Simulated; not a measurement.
# Sn2GeTe3: a trial structure relaxed

Aim: relax a trial structure of Sn2GeTe3 and see where it ends.

Program: an electronic-structure code. Level of theory: DFT PBE, scalar-relativistic, plane waves, PAW. These are calculated values, not measurements.

### 1 Starting point

The structure is tetragonal, space group I4/mmm (No. 139). Conventional cell: a = 4.387 Å, b = 4.387 Å, c = 18.613 Å, α = 90.00°, β = 90.00°, γ = 90.00°. Around Sn (site symmetry 4mm) lie 6 Te at 3.10 Å. Around Ge (site symmetry 4/mmm) lie 6 Te at 3.10 Å. Te (site symmetry 4mm) is surrounded by 5 Sn at 3.10 Å and 1 Ge at 3.10 Å. Around Te (site symmetry 4/mmm) lie 4 Ge at 3.10 Å and 2 Sn at 3.10 Å.

Coordinates:

```
CELL_PARAMETERS angstrom
-2.19360 2.19360 9.30664
2.19360 -2.19360 9.30664
2.19360 2.19360 -9.30664
ATOMIC_POSITIONS crystal
Sn 0.66667 0.66667 0.00000
Sn 0.33333 0.33333 0.00000
Ge 0.00000 0.00000 0.00000
Te 0.83333 0.83333 0.00000
Te 0.50000 0.50000 0.00000
Te 0.16667 0.16667 0.00000
```

The start is an ordering of an alloy on its end members' structure types: elements ordered on the sites of the GeTe type, Ge/Sn on Ge (I4/mmm, No. 139).

### 2 A first look at the guess

Contents of input.yaml:

```yaml
crystal:
  lattice:
    - [-2.1935956, 2.1935956, 9.30663795]
    - [2.1935956, -2.1935956, 9.30663795]
    - [2.1935956, 2.1935956, -9.30663795]
  atoms:
    - { symbol: Sn, position: [0.66666667, 0.66666667, 0.0] }
    - { symbol: Sn, position: [0.33333333, 0.33333333, 0.0] }
    - { symbol: Ge, position: [0.0, 0.0, 0.0] }
    - { symbol: Te, position: [0.83333333, 0.83333333, 0.0] }
    - { symbol: Te, position: [0.5, 0.5, 0.0] }
    - { symbol: Te, position: [0.16666667, 0.16666667, 0.0] }
basis:
  ecutwfc: 420
kpoints:
  mp_grid: { grid: [6, 6, 6] }
hamiltonian:
  xc: pbe
scf:
  occupations: { method: gaussian, width: 0.1 }
  lower_state_search: "off"
output:
  forces: true
  stress: true
  eigenvalues: true
```

The run is started by

```bash
$ dft run input.yaml --threads 1 --pin off --max-ram 2560MiB --backend cpu --events-out ev --progress --plain --runs-dir out
```

Standard output, shortened:

```text
[...]
SCF converged after 9 iterations
Free energy (F): -37284.367834 eV
[...]
E sigma→0 (E₀):  -37284.366262 eV
Entropy (-TS):   -0.003145 eV (-0.524 meV/atom)
Fermi energy:    9.693113 eV
[...]
--- Forces (eV/Å), atoms counted from 1 ---
  atom   1  Sn     0.00000000     0.00000000    -0.09734154
  atom   2  Sn     0.00000000     0.00000000     0.09734154
  atom   3  Ge     0.00000000     0.00000000     0.00000000
  atom   4  Te     0.00000000     0.00000000     0.40464501
  atom   5  Te     0.00000000     0.00000000     0.00000000
  atom   6  Te    -0.00000000     0.00000000    -0.40464501
[...]
--- Stress (GPa, compression-positive) ---
        2.005342       0.000000       0.000000
        0.000000       2.005342       0.000000
        0.000000       0.000000       1.897522
  P = ⅓ Tr σ = 1.9694 GPa (19.694 kbar)
--- Band table (eV; the first three rows and the last of 30) ---
[...]
```

Run time: 12 s. Hardware: 1 thread of AMD EPYC 7R43 (Zen 3), shared host; peak memory 0.61 GiB.

A cheap, loose relaxation comes first.

### 3 Rough relaxation on the coarse mesh

input.yaml: that of step 2 with these lines changed.

```diff
@@ -25 +25,6 @@
   eigenvalues: true
+relax:
+  adjacent_minimum: "off"
+  f_tol: 0.04
+  max_steps: 70
+  cell: { stress_tol: 0.4 }
```

The run is started by

```bash
$ dft run input.yaml --threads 1 --pin off --max-ram 2560MiB --backend cpu --events-out ev --progress --plain --runs-dir out
```

Standard output:

```text
Warning: RAYON_NUM_THREADS=1 ignored (pool sized by the plan → 1); use --threads N
basis.fft_grid_basis auto: the FFT boxes are laid along the combinations [[1, 0, 1], [0, 1, 1], [0, 0, 1]] of the cell's own vectors, 4.387, 4.387 and 9.810 Å long. The dense box has 30×30×72 points. Along the cell's own vectors, as sized, it would have 72×72×72, 5.76 times as many. Of the 16 symmetry operations that the crystal satisfies within crystal.symmetry.tolerance (time reversal apart; of a slab, those that keep its plane) the dense box along the cell's own vectors carries 16, and the one as laid loses 12 of those. basis.fft_grid_basis: typed keeps the cell's own vectors: state it where this run's energies or levels are differenced outside the engine with another run's, or held beside a run that keeps those vectors.
Engine: dft, x86_64-unknown-linux-gnu
Pseudopotentials: kind: paw
Pseudopotential: Sn, paw, valence charge 14, recommended cutoff 420 eV (normal), Sn.paw
Pseudopotential: Ge, paw, valence charge 14, recommended cutoff 420 eV (normal), Ge.paw
Pseudopotential: Te, paw, valence charge 16, recommended cutoff 420 eV (normal), Te.paw
Functional definition: PBE
  parameter kappa = 0.804
  parameter beta = 0.06672455060314922
  exchange = pbe_x(kappa = kappa, mu = beta*pi^2/3)
  correlation = pbe_c(beta = beta)
Crystal: 6 atoms, lattice volume = 179.129 Å³
Basis set: ecut = 420 eV, 3559 PW (Γ), FFT grids on a1+a3, a2+a3, a3, exchange–correlation on 60×60×144 points (8 copies of the dense FFT grid, shifted against one another)
Bands: 54, of which v1, the nominal top of the filled ones, is band 45 counted from 1 (44 counted from 0)
Symmetry: 16 space group operations
Space group: I4/mmm (ITA 139), of the structure as read, at distance tolerance 5.6e-5 Å
k-points: 30 of 216
Non-local potential: Sn, projectors of the file, l = 0: 2, l = 1: 2, l = 2: 2, l = 3: 2
Non-local potential: Ge, projectors of the file, l = 0: 2, l = 1: 2, l = 2: 3, l = 3: 1
Non-local potential: Te, projectors of the file, l = 0: 2, l = 1: 2, l = 2: 2, l = 3: 2
PAW form: soft (Blöchl's): semilocal exchange-correlation on the pseudo side does not see the compensation charge
PAW one-centre angular grid: Sn, 590 points (default); XC on 64 Gauss nodes
PAW one-centre angular grid: Ge, 590 points (default); XC on 64 Gauss nodes
PAW one-centre angular grid: Te, 590 points (default); XC on 64 Gauss nodes
Initial density: superposition of atomic densities (neutral atoms: chi_scale 0, normalization atom), corrected by the library's trained network
Initial wavefunctions: pseudopotential atomic-orbital guess
Functional: x = pbe(κ = 0.804, μ = 0.2195149727645171), c = pbe(β = 0.06672455060314922)
SCF iter   1: F=—  HF=-37284.373716 eV  |F-HF|=—  |Δ(HF+E_count)|=         —  Δρ=1.22e-3  dr2=1.53e-2  ethr=1.77e-3  ⟨swp⟩=7.8  Hψ=6510  notcnv=0
preconditioner: auto → Kerker (q_TF=auto, 2.433 Å⁻¹)  [metal: Δε(μ)=0.037 eV  Ē_g=8.093 eV  σ=0.100 eV  W_gap=0.21  n_scr=42 (ndim 8)  ℏωp=15.2 eV  f_vac=0.008  D(μ)=0.49/eV (n_scr^D=2)]
SCF iter   2: F=—  HF=-37284.369242 eV  |F-HF|=—  |Δ(HF+E_count)|=   4.47e-3  Δρ=8.35e-4  dr2=8.09e-3  ethr=1.70e-5  ⟨swp⟩=2.0  Hψ=2613  notcnv=0  defer=1
SCF iter   3: F=—  HF=-37284.368215 eV  |F-HF|=—  |Δ(HF+E_count)|=   1.03e-3  Δρ=4.07e-4  dr2=1.64e-3  ethr=8.98e-6  ⟨swp⟩=2.0  Hψ=1705  notcnv=0  defer=1
SCF iter   4: F=—  HF=-37284.367922 eV  |F-HF|=—  |Δ(HF+E_count)|=   2.93e-4  Δρ=3.07e-4  dr2=2.98e-4  ethr=1.82e-6  ⟨swp⟩=2.0  Hψ=1830  notcnv=0  defer=1
SCF iter   5: F=—  HF=-37284.367896 eV  |F-HF|=—  |Δ(HF+E_count)|=   2.57e-5  Δρ=1.71e-4  dr2=6.12e-5  ethr=3.31e-7  ⟨swp⟩=2.1  Hψ=2289  notcnv=0  defer=1
SCF iter   6: F=—  HF=-37284.367836 eV  |F-HF|=—  |Δ(HF+E_count)|=   5.94e-5  Δρ=5.13e-5  dr2=6.86e-6  ethr=6.80e-8  ⟨swp⟩=2.0  Hψ=2457  notcnv=0  defer=1
SCF iter   7: F=—  HF=-37284.367834 eV  |F-HF|=—  |Δ(HF+E_count)|=   2.15e-6  Δρ=1.96e-5  dr2=1.59e-6  ethr=7.62e-9  ⟨swp⟩=2.0  Hψ=2434  notcnv=0  defer=1
SCF iter   8: F=—  HF=-37284.367834 eV  |F-HF|=—  |Δ(HF+E_count)|=   8.26e-8  Δρ=7.37e-6  dr2=2.34e-7  ethr=1.77e-9  ⟨swp⟩=2.0  Hψ=2432  notcnv=0  defer=1
SCF iter   9: F=-37284.367834 eV  HF=-37284.367834 eV  |F-HF|=9.65e-9  |Δ(HF+E_count)|=   1.41e-9  Δρ=2.56e-6  dr2=2.95e-8  ethr=1.11e-10  ⟨swp⟩=10.2  Hψ=7105  notcnv=0
SCF 1 converged in 9 iterations: F = -37284.367834 eV  dr2 = 2.95e-8
relax step   1: F+E_penalty+E_count = -37284.36783440 eV  Δ(F+E_penalty+E_count) = +0.000e0 eV  max|allowed force component| = 4.046e-1 eV/Å  Δτ_max = 0.0000 Å  P = +1.969 GPa  Ω = 179.129 Å³  (9 SCF iters, dr2 threshold 1.00e-7 eV, accepted)
Crystal: 6 atoms, lattice volume = 190.886 Å³
Basis set: ecut = 420 eV, 3759 PW (Γ), FFT grids on a1+a3, a2+a3, a3, exchange–correlation on 60×60×144 points (8 copies of the dense FFT grid, shifted against one another)
Initial density: handed on by an earlier stage of this run
Initial wavefunctions: those handed on with the density
iter 1 solved again at ethr=4.05e-5 eV; its pass at ethr=3.10e-3 eV (dr2=3.65e-2 eV) is discarded
SCF iter   1: F=—  HF=-37284.449831 eV  |F-HF|=—  |Δ(HF+E_count)|=         —  Δρ=2.85e-3  dr2=3.41e-2  ethr=4.05e-5  ⟨swp⟩=2.0  Hψ=8685  notcnv=0
preconditioner: auto → Resta (q_TF=auto, 2.407 Å⁻¹)  ε∞=4.6  [insulator: Δε(μ)=0.271 eV  Ē_g=7.811 eV  σ=0.100 eV  W_gap=0.94  n_scr=50 (ndim 8)  ℏωp=14.7 eV  f_vac=0.017  D(μ)=0.07/eV (n_scr^D=0)  ε∞_Penn≈4.6]
SCF iter   2: F=—  HF=-37284.444512 eV  |F-HF|=—  |Δ(HF+E_count)|=   5.32e-3  Δρ=1.54e-3  dr2=6.88e-3  ethr=3.79e-5  ⟨swp⟩=1.9  Hψ=1702  notcnv=0
SCF iter   3: F=—  HF=-37284.443932 eV  |F-HF|=—  |Δ(HF+E_count)|=   5.80e-4  Δρ=3.78e-4  dr2=3.86e-4  ethr=7.65e-6  ⟨swp⟩=2.0  Hψ=1936  notcnv=0
SCF iter   4: F=—  HF=-37284.444026 eV  |F-HF|=—  |Δ(HF+E_count)|=   9.35e-5  Δρ=1.10e-4  dr2=5.28e-5  ethr=4.29e-7  ⟨swp⟩=2.1  Hψ=2096  notcnv=0
SCF iter   5: F=—  HF=-37284.444047 eV  |F-HF|=—  |Δ(HF+E_count)|=   2.18e-5  Δρ=4.17e-5  dr2=5.10e-6  ethr=5.87e-8  ⟨swp⟩=2.0  Hψ=2520  notcnv=0
SCF iter   6: F=—  HF=-37284.444049 eV  |F-HF|=—  |Δ(HF+E_count)|=   2.13e-6  Δρ=1.75e-5  dr2=6.07e-7  ethr=6.67e-10  ⟨swp⟩=8.2  Hψ=7382  notcnv=0
SCF iter   7: F=-37284.444050 eV  HF=-37284.444050 eV  |F-HF|=1.54e-8  |Δ(HF+E_count)|=   6.19e-7  Δρ=6.81e-6  dr2=1.03e-7  ethr=6.67e-10  ⟨swp⟩=5.9  Hψ=6252  notcnv=0
SCF 2 converged in 7 iterations: F = -37284.444050 eV  dr2 = 1.03e-7
relax step   2: F+E_penalty+E_count = -37284.44405008 eV  Δ(F+E_penalty+E_count) = -7.622e-2 eV  max|allowed force component| = 5.804e-2 eV/Å  Δτ_max = 0.1329 Å  P = -0.892 GPa  Ω = 190.886 Å³  energy of the carried Pulay correction = -2.082e-3 eV  (7 SCF iters, dr2 threshold 6.00e-7 eV, accepted)
Crystal: 6 atoms, lattice volume = 187.090 Å³
Basis set: ecut = 420 eV, 3679 PW (Γ), FFT grids on a1+a3, a2+a3, a3, exchange–correlation on 60×60×144 points (8 copies of the dense FFT grid, shifted against one another)
iter 1 solved again at ethr=2.09e-6 eV; its pass at ethr=3.10e-3 eV (dr2=1.88e-3 eV) is discarded
SCF iter   1: F=—  HF=-37284.457809 eV  |F-HF|=—  |Δ(HF+E_count)|=         —  Δρ=5.79e-4  dr2=1.74e-3  ethr=2.09e-6  ⟨swp⟩=2.5  Hψ=8133  notcnv=0
preconditioner: auto → Resta (q_TF=auto, 2.415 Å⁻¹)  ε∞=4.6  [insulator: Δε(μ)=0.198 eV  Ē_g=7.886 eV  σ=0.100 eV  W_gap=0.84  n_scr=50 (ndim 8)  ℏωp=14.9 eV  f_vac=0.011  D(μ)=0.16/eV (n_scr^D=0)  ε∞_Penn≈4.6]
SCF iter   2: F=—  HF=-37284.457471 eV  |F-HF|=—  |Δ(HF+E_count)|=   3.38e-4  Δρ=2.88e-4  dr2=3.29e-4  ethr=1.93e-6  ⟨swp⟩=2.0  Hψ=1793  notcnv=0
SCF iter   3: F=—  HF=-37284.457411 eV  |F-HF|=—  |Δ(HF+E_count)|=   5.98e-5  Δρ=9.14e-5  dr2=2.81e-5  ethr=3.65e-7  ⟨swp⟩=2.0  Hψ=1945  notcnv=0
SCF iter   4: F=—  HF=-37284.457416 eV  |F-HF|=—  |Δ(HF+E_count)|=   5.17e-6  Δρ=3.34e-5  dr2=3.50e-6  ethr=3.12e-8  ⟨swp⟩=2.0  Hψ=2520  notcnv=0
SCF iter   5: F=-37284.457417 eV  HF=-37284.457417 eV  |F-HF|=1.54e-7  |Δ(HF+E_count)|=   1.26e-6  Δρ=1.23e-5  dr2=3.12e-7  ethr=6.67e-10  ⟨swp⟩=7.4  Hψ=7138  notcnv=0
SCF 3 converged in 5 iterations: F = -37284.457417 eV  dr2 = 3.12e-7
relax step   3: F+E_penalty+E_count = -37284.45741727 eV  Δ(F+E_penalty+E_count) = -1.337e-2 eV  max|allowed force component| = 9.695e-3 eV/Å  Δτ_max = 0.0111 Å  P = -0.066 GPa  Ω = 187.090 Å³  energy of the carried Pulay correction = -1.424e-3 eV  (5 SCF iters, dr2 threshold 6.00e-7 eV, accepted)
Initial wavefunctions: pseudopotential atomic-orbital guess (no wavefunctions were taken with the density)
iter 1 solved again at ethr=1.90e-7 eV; its pass at ethr=3.10e-3 eV (dr2=1.71e-4 eV) is discarded
SCF iter   1: F=—  HF=-37284.451180 eV  |F-HF|=—  |Δ(HF+E_count)|=         —  Δρ=5.03e-4  dr2=1.25e-5  ethr=1.90e-7  ⟨swp⟩=3.8  Hψ=10579  notcnv=0
preconditioner: auto → Resta (q_TF=auto, 2.415 Å⁻¹)  ε∞=4.6  [insulator: Δε(μ)=0.201 eV  Ē_g=7.891 eV  σ=0.100 eV  W_gap=0.84  n_scr=50 (ndim 8)  ℏωp=14.9 eV  f_vac=0.012  D(μ)=0.16/eV (n_scr^D=0)  ε∞_Penn≈4.6]
SCF iter   2: F=—  HF=-37284.456845 eV  |F-HF|=—  |Δ(HF+E_count)|=   5.66e-3  Δρ=2.54e-4  dr2=2.70e-6  ethr=1.39e-8  ⟨swp⟩=2.0  Hψ=2064  notcnv=0
SCF iter   3: F=—  HF=-37284.458757 eV  |F-HF|=—  |Δ(HF+E_count)|=   1.91e-3  Δρ=2.00e-5  dr2=3.51e-8  ethr=3.00e-9  ⟨swp⟩=2.0  Hψ=2052  notcnv=0
SCF iter   4: F=-37284.458769 eV  HF=-37284.458769 eV  |F-HF|=9.29e-8  |Δ(HF+E_count)|=   1.13e-5  Δρ=2.09e-6  dr2=2.15e-9  ethr=4.27e-12  ⟨swp⟩=8.1  Hψ=7787  notcnv=0
SCF 4 converged in 4 iterations: F = -37284.458769 eV  dr2 = 2.15e-9
relax step   4: F+E_penalty+E_count = -37284.45876884 eV  Δ(F+E_penalty+E_count) = -1.352e-3 eV  max|allowed force component| = 9.728e-3 eV/Å  Δτ_max = 0.0000 Å  P = -0.069 GPa  Ω = 187.090 Å³  stress off target by 8.45e-2 GPa  SCF on the basis re-selected at this cell (its energy is not comparable with the rows above)  (4 SCF iters)
basis re-selected at this cell: Δ(F+E_penalty+E_count) = -1.352e-3 eV, ΔP = -0.002 GPa vs the last step (what re-selecting the basis moved, of the pressure what is left beyond the Pulay correction that the steps carried, after the strain that the cell walked since its last selection, with what the two solves' SCF thresholds leave and, on support functions, any second-order correction that the steps lacked; it is no measure of the basis error at this ecutwfc). This SCF's stress stands 8.45e-2 GPa from its target on what of the cell is left free (relax.cell.stress_tol is 4.00e-1 GPa) and its largest allowed force component is 9.73e-3 eV/Å (relax.f_tol is 4.00e-2 eV/Å): within both
SCF converged after 4 iterations
Free energy (F): -37284.458769 eV
Harris-Foulkes:  -37284.458769 eV  (|F-HF|=9.29e-8)
Internal energy: -37284.457984 eV  (E = F + TS)
E sigma→0 (E₀):  -37284.458376 eV
Entropy (-TS):   -0.000785 eV (-0.131 meV/atom)
Fermi energy:    9.037320 eV
--- Per-component energies (eV) ---
  E_band       = -1150.032534
  E_kinetic    = 1018.619220
  E_local      = -8058.859337  (includes V_loc(G=0)·N_el)
  E_nonlocal   = -583.354617
  E_hartree    = 4592.126302
  E_xc         = -1213.405122
  E_vxc        = -567.823549  (∫ρ·V_xc dr)
  E_paw        = -24267.637034  (= ΣΔE_a)
  E_vpaw       = -2142.866480  (= ΣTr[D̂ρ^β])
  E_aug_tail   = -0.000164  (compensation charges beyond the density's cutoff)
  E_ewald      = -8771.947232
  E_smearing   = -0.000785  (= −TS)
  E_closure    = -0.000000  (closes the sum)
  Σ components = -37284.458769   (vs F -37284.458769, Δ=0.00e0)
--- Forces (eV/Å), atoms counted from 1 ---
  atom   1  Sn     0.00000000    -0.00000000    -0.00972811
  atom   2  Sn     0.00000000    -0.00000000     0.00972811
  atom   3  Ge     0.00000000     0.00000000    -0.00000000
  atom   4  Te     0.00000000     0.00000000    -0.00813134
  atom   5  Te     0.00000000     0.00000000     0.00000000
  atom   6  Te    -0.00000000     0.00000000     0.00813134
  max |Σ_I F_I| component: 5.20e-18 eV/Å
--- Stress (GPa, compression-positive) ---
       -0.060618       0.000000       0.000000
        0.000000      -0.060618       0.000000
       -0.000000       0.000000      -0.084466
  P = ⅓ Tr σ = -0.0686 GPa (-0.686 kbar)
--- Band table (eV; the first three rows and the last of 30) ---
  k-point 0: bands = ["-27.9777", "-27.9776", "-27.9741", "-27.9741", "-27.9740", "-27.9739", "-27.9713", "-27.9713", "-27.9710", "-27.9710", "-27.9445", "-27.9399", "-27.9399", "-27.9363", "-27.9363", "-16.3108", "-16.3106", "-16.3031", "-16.3014", "-16.3014", "-12.8680", "-12.8608", "-12.8558", "-12.8553", "-12.8536", "-12.8535", "-12.8502", "-12.8502", "-12.8454", "-12.8454", "-3.6565", "-2.6957", "-2.4294", "1.5420", "2.6209", "3.9973", "5.3342", "5.5842", "5.7266", "5.7266", "5.7712", "5.7712", "7.0544", "7.0613", "7.0613", "11.7530", "11.7975", "12.0175", "12.0175", "12.1261", "12.5252", "13.0050", "13.2504", "13.2504"]
  k-point 1: bands = ["-27.9777", "-27.9776", "-27.9740", "-27.9740", "-27.9736", "-27.9736", "-27.9714", "-27.9712", "-27.9711", "-27.9710", "-27.9444", "-27.9400", "-27.9400", "-27.9364", "-27.9360", "-16.3112", "-16.3103", "-16.3028", "-16.3015", "-16.3015", "-12.8652", "-12.8603", "-12.8586", "-12.8574", "-12.8522", "-12.8508", "-12.8508", "-12.8492", "-12.8472", "-12.8456", "-3.3517", "-2.4959", "-2.2491", "0.9698", "1.8259", "3.0446", "5.1503", "5.1746", "5.5536", "5.7524", "6.5484", "6.5701", "7.3691", "7.6126", "8.2754", "9.7779", "10.4497", "10.4720", "11.9637", "12.1565", "12.2525", "12.6421", "12.6577", "12.9627"]
  k-point 2: bands = ["-27.9779", "-27.9779", "-27.9737", "-27.9737", "-27.9729", "-27.9729", "-27.9715", "-27.9714", "-27.9711", "-27.9710", "-27.9441", "-27.9401", "-27.9401", "-27.9366", "-27.9354", "-16.3121", "-16.3093", "-16.3023", "-16.3017", "-16.3017", "-12.8668", "-12.8667", "-12.8578", "-12.8568", "-12.8523", "-12.8509", "-12.8473", "-12.8463", "-12.8454", "-12.8447", "-2.5959", "-2.1352", "-2.0053", "0.7085", "1.4497", "2.2547", "4.3072", "4.3128", "5.4275", "5.7005", "5.8058", "6.1944", "6.4396", "6.8168", "6.8618", "10.9087", "11.1894", "11.2619", "11.7427", "11.7761", "12.7036", "12.9656", "13.2487", "14.1164"]
  k-point 29: bands = ["-27.9777", "-27.9776", "-27.9742", "-27.9741", "-27.9740", "-27.9739", "-27.9713", "-27.9713", "-27.9710", "-27.9710", "-27.9445", "-27.9399", "-27.9399", "-27.9364", "-27.9363", "-16.3108", "-16.3106", "-16.3031", "-16.3015", "-16.3015", "-12.8681", "-12.8606", "-12.8558", "-12.8553", "-12.8536", "-12.8535", "-12.8503", "-12.8503", "-12.8453", "-12.8453", "-3.4033", "-3.2900", "-2.0463", "1.7364", "3.1577", "3.2343", "3.6722", "5.4319", "5.4319", "6.3946", "6.3946", "6.6884", "6.6884", "7.9906", "8.5378", "9.5543", "10.2322", "11.4031", "12.0351", "12.0351", "12.7266", "12.7812", "12.7812", "13.0043"]
--- Relaxed structure (3 steps of the walk, 3 accepted, 1 SCFs on fresh bases) ---
  F+E_penalty+E_count = -37284.45876884 eV   max|allowed force component| = 9.728e-3 eV/Å   (the final SCF, on the basis selected at the relaxed cell)
  cell:  # Å, volume = 187.0898 Å³
    - [-2.2269524337577566, 2.2269524337577566, 9.431229656296901]
    - [2.2269524337577566, -2.2269524337577566, 9.431229656296901]
    - [2.2269524337577566, 2.2269524337577566, -9.431229656296901]
  atoms:
    - { symbol: Sn, position: [0.6661360624270996, 0.6661360624270996, 5.887431699067762e-36] }
    - { symbol: Sn, position: [0.3338639375729006, 0.3338639375729006, 2.745431242809961e-36] }
    - { symbol: Ge, position: [-2.640615158238189e-19, -2.640615158238189e-19, 6.823482596550823e-36] }
    - { symbol: Te, position: [0.8398781303993093, 0.8398781303993093, -8.129296935261981e-36] }
    - { symbol: Te, position: [0.5, 0.5, 6.867199310696604e-36] }
    - { symbol: Te, position: [0.16012186960069075, 0.16012186960069075, -8.616908377256659e-36] }
```

It took 61 s on 1 thread of AMD EPYC 7R43 (Zen 3), shared host; peak memory 0.63 GiB.

Relaxation path:

```csv
step,energy from step 1 (eV/cell),largest force component (eV/Å),pressure (GPa),volume (Å³)
1,0.0000,0.4046,1.97,179.13
2,-0.0762,0.0580,-0.89,190.89
3,-0.0896,0.0097,-0.07,187.09
4,-0.0909,0.0097,-0.07,187.09
```

Step 1 is the start. Step 4 repeats the geometry before it on a plane-wave basis chosen anew for that cell, so its energy need not be comparable with the rows above.

Lengths and angles in the start's conventional setting:

|  | before | after | change |
| --- | --- | --- | --- |
| a (Å) | 4.387 | 4.454 | +1.5 % |
| b (Å) | 4.387 | 4.454 | +1.5 % |
| c (Å) | 18.613 | 18.862 | +1.3 % |
| volume (Å³/atom) | 29.85 | 31.18 | +4.4 % |
| shortest distance (Å) | 3.102 | 3.020 | -2.6 % |
| space group (0.01 Å) | I4/mmm | I4/mmm | same |

The run keeps the 16 symmetry operations of the start, so it could not have lowered the symmetry.

[end of part 1 of 2]
